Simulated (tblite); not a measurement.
# IPEA1-xTB run of CH5BFIn (SMILES B[CH](F)[InH2])

What is the vertical ionisation energy of CH5BFIn at IPEA1-xTB? 

The results are computed with tblite 0.8.0.

36 further runs of the same task are left out: 36 set aside as unsound or not needed.

### 1 The structure to begin with

The species is CH5BFIn (9 atoms), meant as a singlet with charge 0. As SMILES, `B[CH](F)[InH2]`. The shape comes from GFN2-xTB, which is rough for such elements, and wasn't checked as a minimum.

Bond lengths: B1–C2 1.499 Å, C2–F3 1.391 Å, C2–In4 2.339 Å, B1–H5 1.175 Å, B1–H6 1.175 Å, C2–H7 1.090 Å, In4–H8 1.757 Å, In4–H9 1.737 Å. Some angles: B1–C2–F3 121.6°, B1–C2–In4 87.6°, F3–C2–In4 96.0°, B1–C2–H7 126.1°, F3–C2–H7 107.6°, In4–C2–H7 109.1°, C2–B1–H5 117.4°, C2–B1–H6 120.5°, C2–In4–H8 129.0°, C2–In4–H9 113.2°.

### 2 Energy and forces at IPEA1-xTB

Contents of xtb_job.py:

```python
import json
import numpy as np
from tblite.interface import Calculator
from tblite.interface import symbols_to_numbers

geometry = """
B      1.234840     0.361080    -0.502420
C     -0.168910     0.885610    -0.541530
F     -0.623570     1.818280     0.384450
In    -0.802050    -1.003160     0.683410
H      1.566650    -0.363430    -1.366270
H      1.952550     0.644000     0.383900
H     -0.800960     0.964690    -1.426450
H     -0.765270    -2.693650     0.204940
H     -1.593290    -0.613410     2.179970
"""
lines = [l.split() for l in geometry.strip().splitlines()]
symbols = [l[0] for l in lines]
numbers = np.array(symbols_to_numbers(symbols))
positions = np.array([l[1:4] for l in lines], float) / 0.52917721

calc = Calculator("IPEA1-xTB", numbers, positions, charge=0, uhf=0)
calc.set("accuracy", 0.1)
calc.add("spin-polarization", 1.0)
result = calc.singlepoint()

print(f"Total energy: {result.get('energy'):.8f} Eh")
eps = np.atleast_2d(result.get("orbital-energies")) * 27.211386
occ = np.atleast_2d(result.get("orbital-occupations"))
filled = occ.sum(axis=0) if eps.shape[0] == 1 else occ[0]
homo = np.nonzero(filled > 0.5)[0].max()
print(f"HOMO {eps[0, homo]:.4f} eV")
if homo + 1 < eps.shape[1]:
    print(f"LUMO {eps[0, homo + 1]:.4f} eV, gap {eps[0, homo + 1] - eps[0, homo]:.4f} eV")
mu = result.get("dipole") * 2.541746
print(f"|mu|: {np.linalg.norm(mu):.4f} D, components " + " ".join(f"{c:.4f}" for c in mu))
q = result.get("charges")
g = result.get("gradient")
print("atom     charge      dE/dx        dE/dy        dE/dz   (Eh/bohr)")
for i, s in enumerate(symbols):
    print(f"{s:<2}{i + 1:<3} {q[i]:9.4f} {g[i, 0]:12.7f} {g[i, 1]:12.7f} {g[i, 2]:12.7f}")
print(f"gradient norm {np.linalg.norm(g):.6f} Eh/bohr")
out = {k: np.asarray(result.get(k)).tolist() for k in ("energy", "gradient", "charges", "dipole", "orbital-energies", "orbital-occupations")}
out.update(symbols=symbols, positions=(positions * 0.529177210903).tolist())
json.dump(out, open("results.json", "w"))
```

The run is started by

```
$ python xtb_job.py
```

The log of the run:

```text
------------------------------------------------------------
  cycle        total energy    energy error   density error
------------------------------------------------------------
      1     -13.58343678313  -1.3711070E+01   3.2234468E-01
      2     -13.62382034515  -4.0383562E-02   1.9367278E-01
      3     -13.54441042824   7.9409917E-02   8.7582942E-02
      4     -13.62923093445  -8.4820506E-02   2.0244449E-02
      5     -13.63243370650  -3.2027720E-03   2.7759034E-03
      6     -13.63247596778  -4.2261284E-05   6.3847668E-04
      7     -13.63247619222  -2.2443934E-07   3.4811022E-04
      8     -13.63247676915  -5.7692326E-07   1.1975397E-04
      9     -13.63247682802  -5.8871983E-08   7.7970432E-06
     10     -13.63247682828  -2.6032865E-10   4.9247557E-06
     11     -13.63247682844  -1.6015100E-10   1.2988343E-06
------------------------------------------------------------

 total:                                   0.026 sec
Total energy: -13.63247683 Eh
HOMO -12.1245 eV
LUMO -7.5671 eV, gap 4.5574 eV
|mu|: 2.5770 D, components -1.7721 -1.2915 -1.3538
atom     charge      dE/dx        dE/dy        dE/dz   (Eh/bohr)
B 1     -0.1423    0.0134346    0.0068791   -0.0086419
C 2      0.0634    0.0038616   -0.0181207   -0.0037009
F 3     -0.1613   -0.0016826    0.0051313    0.0092658
In4      0.2923   -0.0020718    0.0108957   -0.0050091
H 5     -0.0121   -0.0056755    0.0052495    0.0104299
H 6     -0.0080   -0.0093459   -0.0033893   -0.0072033
H 7      0.0791    0.0038215    0.0009934   -0.0014019
H 8     -0.0590    0.0011181   -0.0078113   -0.0013495
H 9     -0.0521   -0.0034600    0.0001721    0.0076109
gradient norm 0.037329 Eh/bohr
```

It took 0.38 s on 1 thread of Intel Xeon at 2.50GHz (Skylake/Cascade Lake), shared host.

### 3 The doublet cation at the same level

Contents of start.xyz:

```xyz
9

B      1.234840     0.361080    -0.502420
C     -0.168910     0.885610    -0.541530
F     -0.623570     1.818280     0.384450
In    -0.802050    -1.003160     0.683410
H      1.566650    -0.363430    -1.366270
H      1.952550     0.644000     0.383900
H     -0.800960     0.964690    -1.426450
H     -0.765270    -2.693650     0.204940
H     -1.593290    -0.613410     2.179970
```

Contents of run.py:

```python
import json
import numpy as np
from tblite.interface import Calculator
from tblite.interface import symbols_to_numbers

symbols = list(map(str, np.loadtxt("start.xyz", skiprows=2, usecols=0, dtype=str, ndmin=1)))
numbers = np.array(symbols_to_numbers(symbols))
positions = np.loadtxt("start.xyz", skiprows=2, usecols=(1, 2, 3), ndmin=2) / 0.529177210903

tb = Calculator("IPEA1-xTB", numbers, positions, charge=1, uhf=1)
tb.set("verbosity", 0)
tb.set("accuracy", 0.1)
tb.add("spin-polarization", 1.0)
sp = tb.singlepoint()

print(f"Energy: {sp.get('energy'):.8f} Eh")
eps = np.atleast_2d(sp.get("orbital-energies")) * 27.211386
occ = np.atleast_2d(sp.get("orbital-occupations"))
filled = occ.sum(axis=0) if eps.shape[0] == 1 else occ[0]
homo = np.nonzero(filled > 0.5)[0].max()
print("  MO   occupation   energy/eV")
for i in range(max(0, homo - 4), min(eps.shape[1], homo + 5)):
    print(f"{i + 1:4d} {filled[i]:10.4f} {eps[0, i]:12.4f}")
mu = sp.get("dipole") * 2.541746
print(f"dipole: {np.linalg.norm(mu):.4f} D, components " + " ".join(f"{c:.4f}" for c in mu))
q = sp.get("charges")
g = sp.get("gradient")
print("atom     charge      dE/dx        dE/dy        dE/dz   (Eh/bohr)")
for i, s in enumerate(symbols):
    print(f"{s:<2}{i + 1:<3} {q[i]:9.4f} {g[i, 0]:12.7f} {g[i, 1]:12.7f} {g[i, 2]:12.7f}")
print(f"gradient norm {np.linalg.norm(g):.6f} Eh/bohr")
out = {k: np.asarray(sp.get(k)).tolist() for k in ("energy", "gradient", "charges", "dipole", "orbital-energies", "orbital-occupations")}
out.update(symbols=symbols, positions=(positions * 0.529177210903).tolist())
json.dump(out, open("results.json", "w"))
```

The run is started by

```
$ python run.py
```

The log of the run:

```text
Energy: -13.10018159 Eh
  MO   occupation   energy/eV
   7     1.0000     -20.8714
   8     1.0000     -18.9795
   9     1.0000     -18.5429
  10     1.0000     -17.4383
  11     1.0000     -17.2044
  12     0.0000     -12.3884
  13     0.0000     -11.9122
  14     0.0000     -10.7788
  15     0.0000     -10.4497
dipole: 3.7216 D, components -2.5947 -2.3246 -1.3092
atom     charge      dE/dx        dE/dy        dE/dz   (Eh/bohr)
B 1     -0.0146   -0.0185950    0.0194273   -0.0089327
C 2      0.1398    0.0421043   -0.0645428   -0.0220604
F 3     -0.0404   -0.0156944    0.0420416    0.0353290
In4      0.5019    0.0090688    0.0132455   -0.0199947
H 5      0.0561   -0.0039229    0.0060985    0.0110965
H 6      0.0604   -0.0086650   -0.0052396   -0.0084277
H 7      0.1578    0.0048057    0.0009150   -0.0010962
H 8      0.1004   -0.0043711   -0.0091527    0.0055676
H 9      0.0387   -0.0047305   -0.0027928    0.0085187
gradient norm 0.108437 Eh/bohr
```

Wall time 0.27 s (1 thread of Intel Xeon at 2.50GHz (Skylake/Cascade Lake), shared host).

### 4 What came out

Level: IPEA1-xTB.

| quantity | value |
| --- | --- |
| singlet CH5BFIn: total energy | -13.63248 Eh |
| singlet CH5BFIn: dipole moment | 2.58 D |
| singlet CH5BFIn: HOMO energy | -12.12 eV |
| singlet CH5BFIn: LUMO energy | -7.57 eV |
| singlet CH5BFIn: HOMO–LUMO gap | 4.56 eV |
| singlet CH5BFIn: largest force on an atom | 0.972 eV/Å |
| doublet cation: total energy | -13.10018 Eh |
| doublet cation: HOMO energy (as the program lists it) | -17.20 eV |
| doublet cation: LUMO energy (as the program lists it) | -12.39 eV |
| doublet cation: largest force on an atom | 4.122 eV/Å |
| vertical ionisation energy (to the doublet cation) | 14.484 eV |

Removing an electron at fixed nuclei costs 14.48 eV (1398 kJ/mol). The largest force (singlet CH5BFIn) is 0.97 eV/Å: the shape isn't a stationary point for this species at this level. No empirical shift is applied, and without it xTB methods put this difference several eV too high. Mulliken charges (doublet cation) run from -0.04 on F3 to +0.50 on In4.
